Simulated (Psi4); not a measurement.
**C2F6O (SMILES FC(F)(F)OC(F)(F)F): SVWN5/def2-SVP**

Aim: the vertical ionisation energy of C2F6O at SVWN5/def2-SVP, from 2 runs. 

Program for the calculation: Psi4 1.11.

### 1 The system as given

C2F6O has 9 atoms, charge 0, and is taken as a singlet. SMILES: `FC(F)(F)OC(F)(F)F`. The coordinates come from a PBE0-D4/def2-TZVP relaxation.

Bond lengths: F1–C2 1.316 Å, C2–F3 1.325 Å, C2–F4 1.324 Å, C2–O5 1.371 Å, O5–C6 1.371 Å, C6–F7 1.316 Å, C6–F8 1.324 Å, C6–F9 1.325 Å. Some angles: F1–C2–F3 109.4°, F1–C2–F4 108.9°, F1–C2–O5 106.5°, F3–C2–F4 108.3°, F3–C2–O5 112.3°, F4–C2–O5 111.4°, C2–O5–C6 120.1°, O5–C6–F7 106.5°, O5–C6–F8 111.4°, O5–C6–F9 112.3°.

### 2 Energy and forces at SVWN5/def2-SVP

input.inp

```
memory 2200 MB

molecule geom {
  0 1
  F      3.92437535    -0.72661859    -1.88925369
  C      1.46975339    -0.81161847    -1.49492454
  F      0.30211052     0.57315393    -3.22438299
  F      0.69424758    -3.17914295    -1.72917499
  O      1.07837221     0.07857481     0.90687957
  C     -1.29058846     0.82467648     1.64559241
  F     -1.25876547     0.92052339     4.13109249
  F     -1.85213947     3.09491786     0.75555030
  F     -3.06734675    -0.77444756     0.89862146
  units au
  symmetry c1
  no_reorient
  no_com
}

set {
  basis                def2-SVP
  puream               true
  e_convergence        1e-09
  d_convergence        1e-08
  scf_type             pk
  dft_radial_points    99
  dft_spherical_points 590
}

energy_value, wavefunction = gradient('scf', dft_functional={"name": "SVWN5", "x_functionals": {"LDA_X": {}}, "c_functionals": {"LDA_C_VWN": {}}}, return_wfn=True)
```

Run with:

```
$ psi4 -i input.inp -o input.out -n 1
```

input.out:

```text
[...]
  Running in c1 symmetry.
[...]
  Nuclear repulsion =  565.577163981826061
[...]
  Multiplicity = 1
[...]
  Nalpha       = 37
  Nbeta        = 37
[...]
    Number of basis functions: 126
[...]
   @RKS iter   1:  -744.85321622632193    3.04179e-01   5.61800e-03 DIIS/ADIIS
[...]
   @RKS iter  12:  -745.01021460551794   -3.41061e-13   4.94914e-10 DIIS
[...]
  @RKS Final Energy:  -745.01021460551794
   => Energetics <=
    Nuclear Repulsion Energy =            565.5771639818260610
    One-Electron Energy =               -2164.5342871834509424
    Two-Electron Energy =                 931.1146242655565857
    DFT Exchange-Correlation Energy =     -77.1677156694496915
    Empirical Dispersion Energy =           0.0000000000000000
    VV10 Nonlocal Energy =                  0.0000000000000000
    Total Energy =                       -745.0102146055179446
[...]
 Multipole Moments:
 ------------------------------------------------------------------------------------
     Multipole            Electronic (a.u.)      Nuclear  (a.u.)        Total (a.u.)
 ------------------------------------------------------------------------------------
 L = 1.  Multiply by 2.5417464519 to convert [e a0] to [Debye]
 Dipole X            :          1.5832605           -1.6156969           -0.0324364
 Dipole Y            :          0.1152090           -0.1175787           -0.0023697
 Dipole Z            :          1.3316077           -1.3588830           -0.0272753
 Magnitude           :                                                    0.0424462
[...]
  -Total Gradient:
     Atom            X                  Y                   Z
    ------   -----------------  -----------------  -----------------
       1        0.002195542728    -0.000235520257    -0.000519282088
       2       -0.003199115372     0.001425605168    -0.000116421164
       3        0.000869689351    -0.000232054216    -0.003271645662
       4        0.001011852900    -0.002466956704    -0.001227729821
       5        0.004152675444     0.000301537340     0.003486085762
       6       -0.000528619268    -0.001698557450    -0.003017889764
       7       -0.000162975797     0.000382126610     0.002233087908
       8       -0.001247813680     0.002454375772     0.001028528852
       9       -0.003089845816     0.000069313444     0.001406332106
[...]
```

It took 26 s on 1 thread of Intel Xeon Platinum 8375C at 2.90GHz (Ice Lake), shared host; peak memory 0.83 GiB.

### 3 The doublet cation, same level

calc.py

```python
import psi4

psi4.set_memory('2200 MB')
psi4.set_num_threads(1)
psi4.set_output_file('c2f6o.out', False)

geom = psi4.geometry("""
1 2
F      3.92437535    -0.72661859    -1.88925369
C      1.46975339    -0.81161847    -1.49492454
F      0.30211052     0.57315393    -3.22438299
F      0.69424758    -3.17914295    -1.72917499
O      1.07837221     0.07857481     0.90687957
C     -1.29058846     0.82467648     1.64559241
F     -1.25876547     0.92052339     4.13109249
F     -1.85213947     3.09491786     0.75555030
F     -3.06734675    -0.77444756     0.89862146
units au
symmetry c1
""")

options = {'basis': 'def2-SVP', 'reference': 'uks', 'puream': True, 'e_convergence': 1e-09, 'd_convergence': 1e-08, 'scf_type': 'pk', 'dft_radial_points': 99, 'dft_spherical_points': 590, 'maxiter': 100}
psi4.set_options(options)

e = psi4.gradient("scf", dft_functional={"name": "SVWN5", "x_functionals": {"LDA_X": {}}, "c_functionals": {"LDA_C_VWN": {}}})
print('gradient / Eh bohr^-1')
print(e.np.round(6))
```

Run with:

```
$ python calc.py
```

c2f6o.out:

```text
[...]
  Running in c1 symmetry.
[...]
  Nuclear repulsion =  565.577163981826175
[...]
  Multiplicity = 2
[...]
  Nalpha       = 37
  Nbeta        = 36
[...]
    Number of basis functions: 126
[...]
   @UKS iter   1:  -744.43482242292589    7.22573e-01   4.16956e-03 ADIIS/DIIS
[...]
   @UKS iter  23:  -744.52432375236174   -2.04636e-12   3.14885e-09 DIIS
[...]
   @S^2 Observed:                7.510119748E-01
[...]
  @UKS Final Energy:  -744.52432375236174
   => Energetics <=
    Nuclear Repulsion Energy =            565.5771639818261747
    One-Electron Energy =               -2145.2378465620186034
    Two-Electron Energy =                 911.7827657937963295
    DFT Exchange-Correlation Energy =     -76.6464069659657810
    Empirical Dispersion Energy =           0.0000000000000000
    VV10 Nonlocal Energy =                  0.0000000000000000
    Total Energy =                       -744.5243237523617381
[...]
 Multipole Moments:
 ------------------------------------------------------------------------------------
     Multipole            Electronic (a.u.)      Nuclear  (a.u.)        Total (a.u.)
 ------------------------------------------------------------------------------------
 L = 1.  Multiply by 2.5417464519 to convert [e a0] to [Debye]
 Dipole X            :         -0.3995720            0.5431886            0.1436167
 Dipole Y            :         -0.0290855            0.0395780            0.0104925
 Dipole Z            :         -0.3360352            0.4568062            0.1207709
 Magnitude           :                                                    0.1879400
[...]
  -Total Gradient:
     Atom            X                  Y                   Z
    ------   -----------------  -----------------  -----------------
       1        0.012213456746    -0.002548543760    -0.009449074569
       2       -0.023322456984     0.017162176929     0.062894189126
       3       -0.001153136982     0.003422418824    -0.019648150031
       4       -0.000369108151    -0.009826578207    -0.013637851072
       5       -0.005741715106    -0.000423355577    -0.004835425793
       6        0.059321511491    -0.014533316811    -0.032619352237
       7       -0.007450854688     0.002893530294     0.013459987971
       8       -0.014294565176     0.008762142779     0.001306952541
       9       -0.019202027405    -0.004908623914     0.002529554599
[...]
```

On the terminal:

```text
gradient / Eh bohr^-1
[[ 0.012213 -0.002549 -0.009449]
 [-0.023322  0.017162  0.062894]
 [-0.001153  0.003422 -0.019648]
 [-0.000369 -0.009827 -0.013638]
 [-0.005742 -0.000423 -0.004835]
 [ 0.059322 -0.014533 -0.032619]
 [-0.007451  0.002894  0.01346 ]
 [-0.014295  0.008762  0.001307]
 [-0.019202 -0.004909  0.00253 ]]
```

It took 55 s on 1 thread of Intel Xeon Platinum 8375C at 2.90GHz (Ice Lake), shared host; peak memory 0.84 GiB.

### 4 Outcome

Level: SVWN5/def2-SVP.

| quantity | value |
| --- | --- |
| singlet C2F6O: total energy | -745.01021 Eh |
| singlet C2F6O: dipole moment | 0.11 D |
| singlet C2F6O: HOMO energy | -9.33 eV |
| singlet C2F6O: LUMO energy | 2.15 eV |
| singlet C2F6O: HOMO–LUMO gap | 11.49 eV |
| singlet C2F6O: largest force on an atom | 0.279 eV/Å |
| doublet cation: total energy | -744.52432 Eh |
| doublet cation: HOMO energy (highest over α and β) | -16.94 eV |
| doublet cation: LUMO energy (lowest over α and β) | -16.90 eV |
| doublet cation: ⟨S²⟩ | 0.751 |
| doublet cation: largest force on an atom | 3.561 eV/Å |
| vertical ionisation energy (to the doublet cation) | 13.222 eV |

**Reading.** The vertical ionisation energy comes to 13.22 eV (305 kcal/mol). The largest force (singlet C2F6O) is 0.28 eV/Å: the shape isn't a stationary point for this species at this level. −ε(HOMO) before ionisation, 9.33 eV, is 3.89 eV below this ionisation energy.
